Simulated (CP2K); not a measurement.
**CH5BOSi (SMILES CB1O[SiH2]1) at GFN1-xTB**

Aim: the energy change on altering one bond length of CH5BOSi at GFN1-xTB, from 2 runs. 

Program for the calculation: CP2K 2026.2.

1 further run of the same task is left out (set aside as unsound or not needed).

**1. The system as given**

CH5BOSi: 9 atoms, total charge 0, spin state singlet. SMILES: `CB1O[SiH2]1`. Geometry: relaxed at GFN2-xTB.

Bond lengths: C1–B2 1.567 Å, B2–O3 1.323 Å, B2–Si4 1.888 Å, O3–Si4 1.798 Å, C1–H5 1.088 Å, C1–H6 1.089 Å, C1–H7 1.087 Å, Si4–H8 1.459 Å, Si4–H9 1.459 Å. Some angles: C1–B2–O3 135.6°, C1–B2–Si4 159.0°, O3–B2–Si4 65.4°, B2–O3–Si4 72.6°, B2–Si4–O3 42.0°, B2–C1–H5 111.5°, B2–C1–H6 109.6°, B2–C1–H7 113.1°, B2–Si4–H8 121.5°, B2–Si4–H9 121.6°.

**2. Energy and gradient at GFN1-xTB**

The input, molecule.inp:

```
&FORCE_EVAL
    METHOD QS
    &DFT
        ! Quickstep
        &QS
            METHOD XTB
            EPS_DEFAULT 1.0E-10
            &XTB
                GFN_TYPE 1
                CHECK_ATOMIC_CHARGES F
            &END XTB
        &END QS
        &POISSON
            PERIODIC NONE
            POISSON_SOLVER ANALYTIC
        &END POISSON
        ! SCF settings
        &SCF
            SCF_GUESS ATOMIC
            EPS_SCF 1.0E-06
            MAX_SCF 100
            ADDED_MOS 8
            &DIAGONALIZATION
                ALGORITHM STANDARD
            &END DIAGONALIZATION
            &MIXING
                METHOD BROYDEN_MIXING
                ALPHA 0.3
                NBUFFER 8
            &END MIXING
        &END SCF
        ! extra output
        &PRINT
            &MOMENTS
                PERIODIC F
                REFERENCE COM
                MAX_MOMENT 1
            &END MOMENTS
            &MO ON
                ENERGIES T
                OCCUPATION_NUMBERS T
                NDIGITS 6
                &EACH
                    QS_SCF 0
                &END EACH
                ADD_LAST NUMERIC
            &END MO
            &HIRSHFELD OFF
            &END HIRSHFELD
        &END PRINT
    &END DFT
    ! atoms, cell and kinds
    &SUBSYS
        ! box in angstrom
        &CELL
            ABC 10.8 12.4 12.8
            PERIODIC NONE
        &END CELL
        &COORD
            UNIT bohr
            C     -1.0439792     1.6967851    -2.3251190
            B      0.1552221     0.0795197    -0.1526710
            O      2.4748798    -0.3777940     0.6618577
            Si     0.3358610    -2.0582330     2.6971683
            H      0.2475919     1.9013290    -3.9126401
            H     -1.4538797     3.5902907    -1.6305124
            H     -2.8097960     0.9163660    -3.0290231
            H      1.1781309    -4.6757116     2.4850088
            H      0.9159503    -1.0725330     5.2059498
        &END COORD
        &TOPOLOGY
            &CENTER_COORDINATES
            &END CENTER_COORDINATES
        &END TOPOLOGY
    &END SUBSYS
    &PRINT
        &FORCES ON
        &END FORCES
    &END PRINT
&END FORCE_EVAL
&GLOBAL
    PROJECT molecule
    RUN_TYPE ENERGY_FORCE
    PRINT_LEVEL MEDIUM
&END GLOBAL
```

Run with:

```bash
$ OMP_NUM_THREADS=1 cp2k.psmp molecule.inp > molecule.out
```

Standard output:

```text
CP2K| version string:                                       CP2K version 2026.2
[...]
 GLOBAL| Method name                                                        CP2K
[...]
 GLOBAL| Run type                                                   ENERGY_FORCE
[...]
                             - Atoms:                                          9
[...]
                             - Spherical basis functions:                     31
[...]
 Number of electrons:                                                         22
[...]
     1 NoMix/Diag. 0.30E+00    0.0     1.19234191       -12.6539423851 -1.27E+01
[...]
    34 Broy./Diag. 0.30E+00    0.0     0.00000037       -12.8110928876 -1.04E-06
  *** SCF run converged in    34 steps ***
[...]
 TB_DIPOLE| Moment [Debye]         -2.73738211       0.04730748      -0.22550998
 TB_DIPOLE| Derivative [a.u.]       0.00000000       0.00000000       0.00000000
[...]
 ENERGY| Total FORCE_EVAL ( QS ) energy [hartree]            -12.811093195909800
 FORCES| Atomic forces [hartree/bohr]
 FORCES|   Atom     x               y               z               |f|
 FORCES|      1  5.79564200E-03  9.94294135E-04 -1.49633798E-03   6.06771080E-03
 FORCES|      2 -5.02572775E-02  1.25353578E-02 -2.09013956E-02   5.58551473E-02
 FORCES|      3  3.50514247E-02 -1.03042266E-02  1.68758379E-02   4.02439233E-02
 FORCES|      4  9.24456075E-03 -2.15960493E-03  3.39696063E-03   1.00829132E-02
 FORCES|      5  1.32025626E-03  2.30323835E-05 -1.07993285E-03   1.70583178E-03
 FORCES|      6  6.21660012E-05  7.71613671E-04  1.75190925E-03   1.91531676E-03
 FORCES|      7 -2.66565016E-04 -1.94294822E-03  1.41619367E-03   2.41903063E-03
 FORCES|      8 -7.53163826E-04  2.63363224E-03  1.94174805E-03   3.35762714E-03
 FORCES|      9 -1.97043330E-04 -2.55115044E-03 -1.90498316E-03   3.19000870E-03
 FORCES| Sum    -1.37341310E-16  3.50414142E-16  1.42897846E-16
 FORCES| Total atomic force                                       4.02582291E-16
[...]
```

Wall time 0.3 s (1 thread of Arm Neoverse V2, shared host).

**3. The distorted shape at the same level**

The input, run.inp:

```
&GLOBAL
    PROJECT_NAME run
    RUN_TYPE ENERGY_FORCE
    PRINT_LEVEL MEDIUM
&END GLOBAL

&FORCE_EVAL
    METHOD QS
    &DFT
        &QS
            METHOD XTB
            EPS_DEFAULT 1.0E-10
            &XTB
                GFN_TYPE 1
                CHECK_ATOMIC_CHARGES F
            &END XTB
        &END QS
        &POISSON
            PERIODIC NONE
            POISSON_SOLVER ANALYTIC
        &END POISSON
        &SCF
            SCF_GUESS ATOMIC
            EPS_SCF 1.0E-06
            MAX_SCF 100
            ADDED_MOS 8
            &DIAGONALIZATION
                ALGORITHM STANDARD
            &END DIAGONALIZATION
            &MIXING
                METHOD BROYDEN_MIXING
                ALPHA 0.3
                NBUFFER 8
            &END MIXING
        &END SCF
        &PRINT
            &MOMENTS
                PERIODIC F
                REFERENCE COM
                MAX_MOMENT 1
            &END MOMENTS
            &MO ON
                ENERGIES T
                OCCUPATION_NUMBERS T
                NDIGITS 6
                &EACH
                    QS_SCF 0
                &END EACH
                ADD_LAST NUMERIC
            &END MO
            &HIRSHFELD OFF
            &END HIRSHFELD
        &END PRINT
    &END DFT
    &SUBSYS
        &CELL
            ABC 11.1 12.4 12.8
            PERIODIC NONE
        &END CELL
        &COORD
            UNIT bohr
            C     -0.4259499     1.9699299    -2.0787554
            B      0.7732514     0.3526645     0.0936926
            O      3.0929091    -0.1046493     0.9082213
            Si     0.9538903    -1.7850882     2.9435319
            H      0.8656212     2.1744738    -3.6662766
            H     -0.8358504     3.8634355    -1.3841488
            H     -2.8097960     0.9163660    -3.0290231
            H      1.7961601    -4.4025668     2.7313723
            H      1.5339795    -0.7993882     5.4523134
        &END COORD
        &TOPOLOGY
            &CENTER_COORDINATES
            &END CENTER_COORDINATES
        &END TOPOLOGY
    &END SUBSYS
    &PRINT
        &FORCES ON
        &END FORCES
    &END PRINT
&END FORCE_EVAL
```

Run with:

```bash
$ OMP_NUM_THREADS=1 cp2k.psmp -i run.inp -o run.out
```

Standard output:

```text
CP2K| version string:                                       CP2K version 2026.2
[...]
 GLOBAL| Method name                                                        CP2K
[...]
 GLOBAL| Run type                                                   ENERGY_FORCE
[...]
                             - Atoms:                                          9
[...]
                             - Spherical basis functions:                     31
[...]
 Number of electrons:                                                         22
[...]
     1 NoMix/Diag. 0.30E+00    0.0     1.19514166       -12.6085222415 -1.26E+01
[...]
    91 Broy./Diag. 0.30E+00    0.0     0.00000081       -12.7651878816  2.12E-06
  *** SCF run converged in    91 steps ***
[...]
 TB_DIPOLE| Moment [Debye]         -2.58560032       0.07395016      -0.14036014
 TB_DIPOLE| Derivative [a.u.]       0.00000000       0.00000000       0.00000000
[...]
 ENERGY| Total FORCE_EVAL ( QS ) energy [hartree]            -12.765186835283172
 FORCES| Atomic forces [hartree/bohr]
 FORCES|   Atom     x               y               z               |f|
 FORCES|      1 -5.74633557E-02 -2.91135332E-02 -2.53425147E-02   6.92233929E-02
 FORCES|      2 -5.50914077E-02  1.07571656E-02 -2.26181819E-02   6.05174517E-02
 FORCES|      3  3.50294521E-02 -9.41765154E-03  1.56474661E-02   3.95044032E-02
 FORCES|      4  8.85708231E-03 -2.23225541E-03  3.72760112E-03   9.86538805E-03
 FORCES|      5 -4.55574257E-03 -2.67407869E-03 -3.14583716E-03   6.14831511E-03
 FORCES|      6 -5.71039974E-03 -2.23078570E-03 -5.83125529E-04   6.15833625E-03
 FORCES|      7  7.97289858E-02  3.47871864E-02  3.22839406E-02   9.27853024E-02
 FORCES|      8 -7.02829466E-04  2.66876439E-03  1.92505419E-03   3.36483377E-03
 FORCES|      9 -9.17850774E-05 -2.54481185E-03 -1.89440267E-03   3.17383889E-03
 FORCES| Sum     1.68417255E-16 -2.29850861E-17 -4.05057932E-16
 FORCES| Total atomic force                                       4.39277377E-16
[...]
```

Wall time 0.34 s (1 thread of Arm Neoverse V2, shared host).

**4. What came out**

At GFN1-xTB:

| quantity | value |
| --- | --- |
| first shape: total energy | -12.81109 Eh |
| first shape: dipole moment (from atomic charges alone) | 2.75 D |
| first shape: HOMO energy | -10.44 eV |
| first shape: LUMO energy | -6.95 eV |
| first shape: HOMO–LUMO gap | 3.49 eV |
| first shape: dispersion energy | -6.05 kJ/mol |
| first shape: largest force on an atom | 2.872 eV/Å |
| distorted shape: total energy | -12.76519 Eh |
| distorted shape: dipole moment (from atomic charges alone) | 2.59 D |
| distorted shape: HOMO energy | -10.46 eV |
| distorted shape: LUMO energy | -7.03 eV |
| distorted shape: HOMO–LUMO gap | 3.43 eV |
| distorted shape: dispersion energy | -6.51 kJ/mol |
| distorted shape: largest force on an atom | 4.771 eV/Å |
| energy change with the C1–H7 bond stretched from 1.087 to 1.468 Å | 1.249 eV |

What this shows: With the C1–H7 bond stretched from 1.087 to 1.468 Å the energy rises by 1.25 eV (29 kcal/mol). The first shape isn't relaxed at this level, so the change isn't measured from a minimum. The largest force (first shape) is 2.87 eV/Å: the shape isn't a stationary point for this species at this level. The dipole (first shape) comes from point charges on the atoms alone, without atomic dipoles, so it is partial. The dipole (distorted shape) comes from point charges on the atoms alone, without atomic dipoles, so it is partial.
